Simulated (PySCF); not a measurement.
# C3H5AlO2: core binding energies at several levels of theory, part 2 of 4

PySCF 2.14.0. Atoms count from 0. The steps go on from the part before.

### 5 X-ray photoelectron lines: PBE0, X2C

Job settings and geometry (Å):

```
{"job": {"kind": "xps", "xc": "PBE0"}, "charge": 0, "multiplicity": 1}
C      1.368311     0.348178    -0.144772
C      1.021407    -0.991305     0.050976
O     -0.155162    -1.438654     0.185695
Al    -1.745121    -0.450407     0.189113
O     -0.855924     1.168692    -0.110059
C      0.392977     1.346310    -0.215664
H      2.418341     0.618653    -0.250712
H      1.828910    -1.743222     0.093767
H     -2.590786    -0.826834    -1.099346
H     -2.343487    -0.443444     1.659406
H      0.717679     2.388893    -0.378999
```

With the program's defaults for keys left out, this is: delta-SCF UKS PBE0, pcX-2 on the ionised atom, pcseg-1 elsewhere, spin-free X2C.

What it wrote:

```text
ground state, core basis on atom 0 (C), 144 functions
  cycle   1  E = -510.21950329  |g| = 8.12e-01
  cycle   2  E = -509.89463113  |g| = 1.53e+00
  cycle   3  E = -510.34352361  |g| = 1.58e-01
  cycle   4  E = -510.34904553  |g| = 5.80e-02
  cycle   5  E = -510.34981766  |g| = 8.14e-03
  cycle   6  E = -510.34983146  |g| = 2.26e-03
  cycle   7  E = -510.34983280  |g| = 4.07e-04
  E(ground) = -510.34992899 Eh
hole in C 1s of atom 0
  cycle   1  E = -499.10681108  |g| = 1.52e+00
  cycle   2  E = -498.35755449  |g| = 1.89e+00
  cycle   3  E = -499.54180545  |g| = 5.71e-01
  cycle   4  E = -499.62220997  |g| = 3.71e-01
  cycle   5  E = -499.67367227  |g| = 3.75e-02
  cycle   6  E = -499.67421497  |g| = 7.29e-03
  cycle   7  E = -499.67424489  |g| = 2.28e-03
  cycle   8  E = -499.67424921  |g| = 6.71e-04
  cycle   9  E = -499.67424939  |g| = 5.95e-04
  cycle  10  E = -499.67424980  |g| = 2.61e-04
  E(ion) = -499.67428705 Eh   <S^2> = 0.7641   hole on atom = 1.000   binding energy = 290.499 eV
ground state, core basis on atom 1 (C), 144 functions
  cycle   1  E = -510.35109950  |g| = 6.26e-02
  cycle   2  E = -510.35097138  |g| = 3.42e-02
  cycle   3  E = -510.35109157  |g| = 2.51e-02
  cycle   4  E = -510.35124579  |g| = 4.40e-03
  cycle   5  E = -510.35125043  |g| = 6.75e-04
  cycle   6  E = -510.35125143  |g| = 1.91e-04
  E(ground) = -510.35133608 Eh
hole in C 1s of atom 1
  cycle   1  E = -499.00940100  |g| = 1.51e+00
  cycle   2  E = -497.31311913  |g| = 2.14e+00
  cycle   3  E = -499.42761111  |g| = 4.82e-01
  cycle   4  E = -499.53937212  |g| = 2.81e-01
  cycle   5  E = -499.55908096  |g| = 1.94e-01
  cycle   6  E = -499.57338301  |g| = 5.92e-02
  cycle   7  E = -499.57462513  |g| = 2.91e-02
  cycle   8  E = -499.57506966  |g| = 7.53e-03
  cycle   9  E = -499.57526791  |g| = 6.73e-03
  cycle  10  E = -499.57553000  |g| = 5.75e-03
  cycle  11  E = -499.57598445  |g| = 5.39e-03
  cycle  12  E = -499.57666745  |g| = 5.62e-03
  cycle  13  E = -499.57685755  |g| = 2.74e-03
  cycle  14  E = -499.57686445  |g| = 1.55e-03
  cycle  15  E = -499.57687042  |g| = 8.06e-04
  cycle  16  E = -499.57686846  |g| = 1.13e-03
  cycle  17  E = -499.57687233  |g| = 3.06e-04
  E(ion) = -499.57686352 Eh   <S^2> = 1.0579   hole on atom = 1.000   binding energy = 293.188 eV
ground state, core basis on atom 2 (O), 144 functions
  cycle   1  E = -510.37603443  |g| = 9.49e-02
  cycle   2  E = -510.37540270  |g| = 7.01e-02
  cycle   3  E = -510.37572664  |g| = 5.64e-02
  cycle   4  E = -510.37628976  |g| = 4.65e-03
  cycle   5  E = -510.37629624  |g| = 8.87e-04
  cycle   6  E = -510.37629746  |g| = 3.19e-04
  E(ground) = -510.37603820 Eh
hole in O 1s of atom 2
  cycle   1  E = -489.76243918  |g| = 2.24e+00
  cycle   2  E = -489.30597062  |g| = 2.17e+00
  cycle   3  E = -490.48368713  |g| = 4.96e-01
  cycle   4  E = -490.49964600  |g| = 4.44e-01
  cycle   5  E = -490.60396854  |g| = 5.17e-02
  cycle   6  E = -490.60470735  |g| = 2.98e-02
  cycle   7  E = -490.60507284  |g| = 9.15e-03
  cycle   8  E = -490.60510668  |g| = 2.14e-03
  cycle   9  E = -490.60511135  |g| = 8.55e-04
  cycle  10  E = -490.60511282  |g| = 5.80e-04
  cycle  11  E = -490.60511508  |g| = 3.52e-04
  E(ion) = -490.60468034 Eh   <S^2> = 0.7598   hole on atom = 1.000   binding energy = 538.006 eV
ground state, core basis on atom 3 (Al), 155 functions
  cycle   1  E = -510.39271078  |g| = 1.90e-01
  cycle   2  E = -510.39092388  |g| = 1.21e-01
  cycle   3  E = -510.39119184  |g| = 1.11e-01
  cycle   4  E = -510.39363628  |g| = 1.07e-02
  cycle   5  E = -510.39365788  |g| = 2.66e-03
  cycle   6  E = -510.39365955  |g| = 5.28e-04
  cycle   7  E = -510.39366019  |g| = 2.67e-04
  E(ground) = -510.39376440 Eh
hole in Al 1s of atom 3
  cycle   1  E = -451.87541514  |g| = 4.02e+00
  cycle   2  E = -452.47917160  |g| = 1.69e+00
  cycle   3  E = -452.84538586  |g| = 3.01e-01
  cycle   4  E = -452.87856208  |g| = 1.18e-01
  cycle   5  E = -452.88599873  |g| = 3.12e-02
  cycle   6  E = -452.88636440  |g| = 1.10e-02
  cycle   7  E = -452.88640863  |g| = 2.29e-03
  cycle   8  E = -452.88641116  |g| = 2.38e-04
  E(ion) = -452.88649598 Eh   <S^2> = 0.7518   hole on atom = 1.000   binding energy = 1564.852 eV
hole in Al 2p of atom 3
  cycle   1  E = -507.18216397  |g| = 1.08e+00
  cycle   2  E = -507.32096228  |g| = 7.00e-01
  cycle   3  E = -507.44982882  |g| = 9.43e-02
  cycle   4  E = -507.45281717  |g| = 6.14e-02
  cycle   5  E = -507.45428155  |g| = 2.60e-02
  cycle   6  E = -507.45453502  |g| = 3.33e-03
  cycle   7  E = -507.45454224  |g| = 6.44e-04
  cycle   8  E = -507.45454142  |g| = 1.90e-04
  E(ion) = -507.45462197 Eh   <S^2> = 0.7525   hole on atom = 1.004   binding energy = 79.978 eV
  2p3/2 = 79.919 eV   2p1/2 = 80.355 eV
```

Wall time 36 s (1 thread of Arm Neoverse V2, shared host); peak memory 0.64 GiB.

Binding energies by hole, beside the orbital energy of the ground state; the difference holds orbital relaxation and, for a density functional, its self-interaction error:

```tsv
hole	stands for	environment	ΔSCF (eV; 2p as the shell's mean)	−ε (eV)	⟨S²⟩
C1s on C0	C0	β carbon of an enol-ether or enamine type C=C	290.50	279.0	0.764
C1s on C1	C1, C5	alkene carbon bearing oxygen	293.19 (doubtful)	281.7	1.058
O1s on O2	O2, O4	oxygen bonded to C, Al, in a 6-membered ring	538.01	524.1	0.760
Al1s on Al3	Al3	aluminium bonded to 2 O, 2 H, in a 6-membered ring	1564.85	1530.4	0.752
Al2p on Al3	Al3	aluminium bonded to 2 O, 2 H, in a 6-membered ring	80.06	73.2	0.753
```

Each hole run stands for the others of its class of like atoms.

Doubtful: the ion did not converge, its hole moved, or its ⟨S²⟩ is well above 0.75.

With the spin-orbit splitting: Al3 2p3/2 79.92, 2p1/2 80.35 eV. The table gives each 2p level as the mean over the whole 2p shell (two parts 2p3/2, one part 2p1/2), which differs a little from the single hole in the log.

### 6 X-ray photoelectron lines: PBE, X2C

Settings changed since step 5:

```diff
@@ -1,2 +1,2 @@
-{"job": {"kind": "xps", "xc": "PBE0"}, "charge": 0, "multiplicity": 1}
+{"job": {"kind": "xps", "xc": "PBE"}, "charge": 0, "multiplicity": 1}
 C      1.368311     0.348178    -0.144772
```

Level: delta-SCF UKS PBE, pcX-2 on the ionised atom, pcseg-1 elsewhere, spin-free X2C.

What it wrote:

```text
ground state, core basis on atom 0 (C), 144 functions
  cycle   1  E = -510.16220935  |g| = 9.10e-01
  cycle   2  E = -509.27354939  |g| = 2.27e+00
  cycle   3  E = -510.29564923  |g| = 3.45e-01
  cycle   4  E = -510.32442887  |g| = 1.22e-01
  cycle   5  E = -510.32776136  |g| = 3.19e-02
  cycle   6  E = -510.32800429  |g| = 9.68e-03
  cycle   7  E = -510.32801839  |g| = 5.79e-03
  cycle   8  E = -510.32802754  |g| = 1.50e-03
  cycle   9  E = -510.32802863  |g| = 2.32e-04
  E(ground) = -510.32813050 Eh
hole in C 1s of atom 0
  cycle   1  E = -499.09702580  |g| = 1.53e+00
  cycle   2  E = -496.60212454  |g| = 2.52e+00
  cycle   3  E = -499.39560818  |g| = 6.90e-01
  cycle   4  E = -499.48263184  |g| = 6.82e-01
  cycle   5  E = -499.65318736  |g| = 1.55e-01
  cycle   6  E = -499.66490293  |g| = 5.67e-02
  cycle   7  E = -499.66607442  |g| = 2.46e-02
  cycle   8  E = -499.66624750  |g| = 1.33e-02
  cycle   9  E = -499.66631578  |g| = 2.66e-03
  cycle  10  E = -499.66631986  |g| = 6.13e-04
  cycle  11  E = -499.66632002  |g| = 1.21e-04
  E(ion) = -499.66634649 Eh   <S^2> = 0.7618   hole on atom = 1.000   binding energy = 290.122 eV
ground state, core basis on atom 1 (C), 144 functions
  cycle   1  E = -510.32934874  |g| = 7.71e-02
  cycle   2  E = -510.32863616  |g| = 5.91e-02
  cycle   3  E = -510.32843899  |g| = 6.20e-02
  cycle   4  E = -510.32933775  |g| = 2.99e-02
  cycle   5  E = -510.32954826  |g| = 2.55e-03
  cycle   6  E = -510.32954658  |g| = 7.33e-04
  cycle   7  E = -510.32954700  |g| = 2.86e-04
  E(ground) = -510.32962362 Eh
hole in C 1s of atom 1
  cycle   1  E = -499.01081602  |g| = 1.52e+00
  cycle   2  E = -495.99047367  |g| = 2.78e+00
  cycle   3  E = -499.39382574  |g| = 5.49e-01
  cycle   4  E = -498.61646485  |g| = 9.83e-01
  cycle   5  E = -499.53839165  |g| = 2.25e-01
  cycle   6  E = -499.51758503  |g| = 3.34e-01
  cycle   7  E = -499.44627523  |g| = 3.29e-01
  cycle   8  E = -499.57021941  |g| = 1.08e-01
  cycle   9  E = -499.57533546  |g| = 6.16e-02
  cycle  10  E = -499.52131208  |g| = 2.08e-01
  cycle  11  E = -499.57855611  |g| = 2.47e-02
  cycle  12  E = -499.57772948  |g| = 3.05e-02
  cycle  13  E = -499.57872481  |g| = 1.45e-02
  cycle  14  E = -499.57846708  |g| = 1.94e-02
  cycle  15  E = -499.57892537  |g| = 3.12e-03
  cycle  16  E = -499.57893378  |g| = 2.76e-03
  cycle  17  E = -499.57893094  |g| = 3.07e-03
  cycle  18  E = -499.57894249  |g| = 2.94e-04
  E(ion) = -499.57890025 Eh   <S^2> = 0.8416   hole on atom = 1.000   binding energy = 292.542 eV
ground state, core basis on atom 2 (O), 144 functions
  cycle   1  E = -510.35406701  |g| = 1.19e-01
  cycle   2  E = -510.35101996  |g| = 1.34e-01
  cycle   3  E = -510.35199434  |g| = 1.11e-01
  cycle   4  E = -510.35423052  |g| = 2.93e-02
  cycle   5  E = -510.35447680  |g| = 4.17e-03
  cycle   6  E = -510.35448087  |g| = 1.90e-03
  cycle   7  E = -510.35448211  |g| = 3.52e-04
  E(ground) = -510.35406610 Eh
hole in O 1s of atom 2
  cycle   1  E = -489.75003085  |g| = 2.26e+00
  cycle   2  E = -488.50022621  |g| = 2.64e+00
  cycle   3  E = -490.26541965  |g| = 7.64e-01
  cycle   4  E = -490.15935478  |g| = 8.85e-01
  cycle   5  E = -490.57978155  |g| = 1.80e-01
  cycle   6  E = -490.58041474  |g| = 1.74e-01
  cycle   7  E = -490.59330072  |g| = 2.31e-02
  cycle   8  E = -490.59353834  |g| = 6.66e-03
  cycle   9  E = -490.59356123  |g| = 1.71e-03
  cycle  10  E = -490.59356339  |g| = 6.04e-04
  cycle  11  E = -490.59356250  |g| = 2.23e-04
  E(ion) = -490.59292915 Eh   <S^2> = 0.7579   hole on atom = 1.000   binding energy = 537.728 eV
ground state, core basis on atom 3 (Al), 155 functions
  cycle   1  E = -510.37135324  |g| = 2.40e-01
  cycle   2  E = -510.36467479  |g| = 1.99e-01
  cycle   3  E = -510.35759610  |g| = 2.58e-01
  cycle   4  E = -510.37206947  |g| = 4.44e-02
  cycle   5  E = -510.37248802  |g| = 1.95e-02
  cycle   6  E = -510.37257745  |g| = 3.62e-03
  cycle   7  E = -510.37257898  |g| = 2.21e-03
  cycle   8  E = -510.37258151  |g| = 4.69e-04
  E(ground) = -510.37270880 Eh
hole in Al 1s of atom 3
  cycle   1  E = -451.87943971  |g| = 4.04e+00
  cycle   2  E = -451.99693040  |g| = 2.16e+00
  cycle   3  E = -452.66502978  |g| = 6.36e-01
  cycle   4  E = -452.84218456  |g| = 3.21e-01
  cycle   5  E = -452.88364850  |g| = 2.07e-01
  cycle   6  E = -452.90008182  |g| = 3.55e-02
  cycle   7  E = -452.90058336  |g| = 1.07e-02
  cycle   8  E = -452.90064362  |g| = 2.15e-03
  cycle   9  E = -452.90064483  |g| = 2.50e-03
  cycle  10  E = -452.90064809  |g| = 3.04e-04
  E(ion) = -452.90075624 Eh   <S^2> = 0.7514   hole on atom = 1.000   binding energy = 1563.891 eV
hole in Al 2p of atom 3
  cycle   1  E = -507.15909782  |g| = 1.08e+00
  cycle   2  E = -507.12495215  |g| = 9.49e-01
  cycle   3  E = -507.40729238  |g| = 2.04e-01
  cycle   4  E = -507.42449765  |g| = 1.32e-01
  cycle   5  E = -507.43076320  |g| = 6.83e-02
  cycle   6  E = -507.43250516  |g| = 1.10e-02
  cycle   7  E = -507.43257347  |g| = 1.63e-03
  cycle   8  E = -507.43257121  |g| = 2.12e-03
  cycle   9  E = -507.43257593  |g| = 3.95e-04
  E(ion) = -507.43267494 Eh   <S^2> = 0.7512   hole on atom = 1.003   binding energy = 80.002 eV
  2p3/2 = 79.752 eV   2p1/2 = 80.198 eV
```

It took 19 s on 1 thread of Arm Neoverse V2, shared host; peak memory 0.56 GiB.

The holes in one table. −ε is the ground-state orbital energy:

```tsv
hole	stands for	environment	ΔSCF (eV; 2p as the shell's mean)	−ε (eV)	⟨S²⟩
C1s on C0	C0	β carbon of an enol-ether or enamine type C=C	290.12	269.7	0.762
C1s on C1	C1, C5	alkene carbon bearing oxygen	292.54	272.1	0.842
O1s on O2	O2, O4	oxygen bonded to C, Al, in a 6-membered ring	537.73	511.7	0.758
Al1s on Al3	Al3	aluminium bonded to 2 O, 2 H, in a 6-membered ring	1563.89	1509.2	0.751
Al2p on Al3	Al3	aluminium bonded to 2 O, 2 H, in a 6-membered ring	79.90	68.4	0.751
```

Each hole run stands for the others of its class of like atoms.

With the spin-orbit splitting: Al3 2p3/2 79.75, 2p1/2 80.20 eV. The table gives each 2p level as the mean over the whole 2p shell (two parts 2p3/2, one part 2p1/2), which differs a little from the single hole in the log.

### 7 Core-electron binding energies: HF, X2C

Settings changed since step 6:

```diff
@@ -1,2 +1,2 @@
-{"job": {"kind": "xps", "xc": "PBE"}, "charge": 0, "multiplicity": 1}
+{"job": {"kind": "xps", "xc": "HF"}, "charge": 0, "multiplicity": 1}
 C      1.368311     0.348178    -0.144772
```

Method: delta-SCF UKS HF, pcX-2 on the ionised atom, pcseg-1 elsewhere, spin-free X2C.

What it wrote:

```text
ground state, core basis on atom 0 (C), 144 functions
  cycle   1  E = -508.54968154  |g| = 7.84e-01
  cycle   2  E = -508.64839108  |g| = 5.26e-01
  cycle   3  E = -508.70139767  |g| = 8.51e-02
  cycle   4  E = -508.70362943  |g| = 2.43e-02
  cycle   5  E = -508.70381975  |g| = 4.67e-03
  cycle   6  E = -508.70383847  |g| = 1.84e-03
  cycle   7  E = -508.70384079  |g| = 4.67e-04
  E(ground) = -508.70384079 Eh
hole in C 1s of atom 0
  cycle   1  E = -497.45511830  |g| = 1.50e+00
  cycle   2  E = -497.78332446  |g| = 8.36e-01
  cycle   3  E = -498.01045540  |g| = 1.51e-01
  cycle   4  E = -498.01864620  |g| = 6.11e-02
  cycle   5  E = -498.02023553  |g| = 1.66e-02
  cycle   6  E = -498.02066557  |g| = 8.41e-03
  cycle   7  E = -498.02081172  |g| = 3.44e-03
  cycle   8  E = -498.02083936  |g| = 1.39e-03
  cycle   9  E = -498.02084403  |g| = 4.61e-04
  E(ion) = -498.02084403 Eh   <S^2> = 0.7828   hole on atom = 1.000   binding energy = 290.699 eV
ground state, core basis on atom 1 (C), 144 functions
  cycle   1  E = -508.70503186  |g| = 3.14e-02
  cycle   2  E = -508.70515691  |g| = 7.85e-03
  cycle   3  E = -508.70516982  |g| = 3.47e-03
  cycle   4  E = -508.70517252  |g| = 5.27e-04
  cycle   5  E = -508.70517262  |g| = 2.61e-04
  E(ground) = -508.70517262 Eh
hole in C 1s of atom 1
  cycle   1  E = -497.32407086  |g| = 1.48e+00
  cycle   2  E = -497.54665780  |g| = 9.89e-01
  cycle   3  E = -497.87037054  |g| = 1.70e-01
  cycle   4  E = -497.88452235  |g| = 4.96e-02
  cycle   5  E = -497.88687559  |g| = 3.08e-02
  cycle   6  E = -497.88929441  |g| = 3.15e-02
  cycle   7  E = -497.89040683  |g| = 3.21e-02
  cycle   8  E = -497.88524034  |g| = 2.38e-02
  cycle   9  E = -497.88372270  |g| = 1.25e-02
  cycle  10  E = -497.88384837  |g| = 7.49e-03
  cycle  11  E = -497.88394654  |g| = 4.44e-03
  cycle  12  E = -497.88400026  |g| = 2.86e-03
  cycle  13  E = -497.88404154  |g| = 1.61e-03
  cycle  14  E = -497.88405029  |g| = 6.88e-04
  cycle  15  E = -497.88405159  |g| = 2.24e-04
  E(ion) = -497.88405159 Eh   <S^2> = 0.8278   hole on atom = 1.000   binding energy = 294.458 eV
ground state, core basis on atom 2 (O), 144 functions
  cycle   1  E = -508.73193490  |g| = 3.83e-02
  cycle   2  E = -508.73206577  |g| = 1.25e-02
  cycle   3  E = -508.73208814  |g| = 6.58e-03
  cycle   4  E = -508.73209540  |g| = 5.49e-04
  cycle   5  E = -508.73209555  |g| = 2.04e-04
  E(ground) = -508.73209555 Eh
hole in O 1s of atom 2
  cycle   1  E = -488.12432099  |g| = 2.21e+00
  cycle   2  E = -488.64359972  |g| = 1.19e+00
  cycle   3  E = -488.95460024  |g| = 1.11e-01
  cycle   4  E = -488.95941151  |g| = 3.23e-02
  cycle   5  E = -488.96010085  |g| = 1.52e-02
  cycle   6  E = -488.96043050  |g| = 7.12e-03
  cycle   7  E = -488.96050335  |g| = 3.68e-03
  cycle   8  E = -488.96054009  |g| = 2.98e-03
  cycle   9  E = -488.96056818  |g| = 3.03e-03
  cycle  10  E = -488.96055807  |g| = 3.00e-03
  cycle  11  E = -488.96034823  |g| = 2.06e-03
  cycle  12  E = -488.96023887  |g| = 1.32e-03
  cycle  13  E = -488.96022875  |g| = 5.73e-04
  cycle  14  E = -488.96022750  |g| = 3.43e-04
  E(ion) = -488.96022750 Eh   <S^2> = 0.7808   hole on atom = 1.000   binding energy = 538.020 eV
ground state, core basis on atom 3 (Al), 155 functions
  cycle   1  E = -508.74844889  |g| = 7.70e-02
  cycle   2  E = -508.74883792  |g| = 3.19e-02
  cycle   3  E = -508.74899531  |g| = 1.15e-02
  cycle   4  E = -508.74901985  |g| = 7.32e-04
  cycle   5  E = -508.74902008  |g| = 3.09e-04
  E(ground) = -508.74902008 Eh
hole in Al 1s of atom 3
  cycle   1  E = -450.17204740  |g| = 3.96e+00
  cycle   2  E = -451.08059749  |g| = 9.40e-01
  cycle   3  E = -451.15172227  |g| = 5.68e-02
  cycle   4  E = -451.15242023  |g| = 1.09e-02
  cycle   5  E = -451.15248847  |g| = 4.04e-03
  cycle   6  E = -451.15250598  |g| = 1.66e-03
  cycle   7  E = -451.15251156  |g| = 8.27e-04
  cycle   8  E = -451.15251344  |g| = 3.08e-04
  E(ion) = -451.15251344 Eh   <S^2> = 0.7538   hole on atom = 1.000   binding energy = 1567.281 eV
hole in Al 2p of atom 3
  cycle   1  E = -505.56850680  |g| = 1.07e+00
  cycle   2  E = -505.81545945  |g| = 3.26e-01
  cycle   3  E = -505.82917352  |g| = 2.97e-02
  cycle   4  E = -505.82960404  |g| = 1.23e-02
  cycle   5  E = -505.82971005  |g| = 5.95e-03
  cycle   6  E = -505.82975690  |g| = 3.17e-03
  cycle   7  E = -505.82977700  |g| = 1.44e-03
  cycle   8  E = -505.82978253  |g| = 4.31e-04
  E(ion) = -505.82978253 Eh   <S^2> = 0.7589   hole on atom = 1.003   binding energy = 79.436 eV
  2p3/2 = 79.337 eV   2p1/2 = 79.740 eV
```

Wall time 22 s (1 thread of Arm Neoverse V2, shared host); peak memory 0.56 GiB.

Binding energies by hole, beside the orbital energy of the ground state; the difference holds orbital relaxation and, for a density functional, its self-interaction error:

```tsv
hole	stands for	environment	ΔSCF (eV; 2p as the shell's mean)	−ε (eV)	⟨S²⟩
C1s on C0	C0	β carbon of an enol-ether or enamine type C=C	290.70	306.1	0.783
C1s on C1	C1, C5	alkene carbon bearing oxygen	294.46	309.7	0.828
O1s on O2	O2, O4	oxygen bonded to C, Al, in a 6-membered ring	538.02	560.8	0.781
Al1s on Al3	Al3	aluminium bonded to 2 O, 2 H, in a 6-membered ring	1567.28	1594.0	0.754
Al2p on Al3	Al3	aluminium bonded to 2 O, 2 H, in a 6-membered ring	79.47	86.6	0.759
```

Each hole run stands for the others of its class of like atoms.

With the spin-orbit splitting: Al3 2p3/2 79.34, 2p1/2 79.74 eV. The table gives each 2p level as the mean over the whole 2p shell (two parts 2p3/2, one part 2p1/2), which differs a little from the single hole in the log.

(Continued in part 3 of 4.)
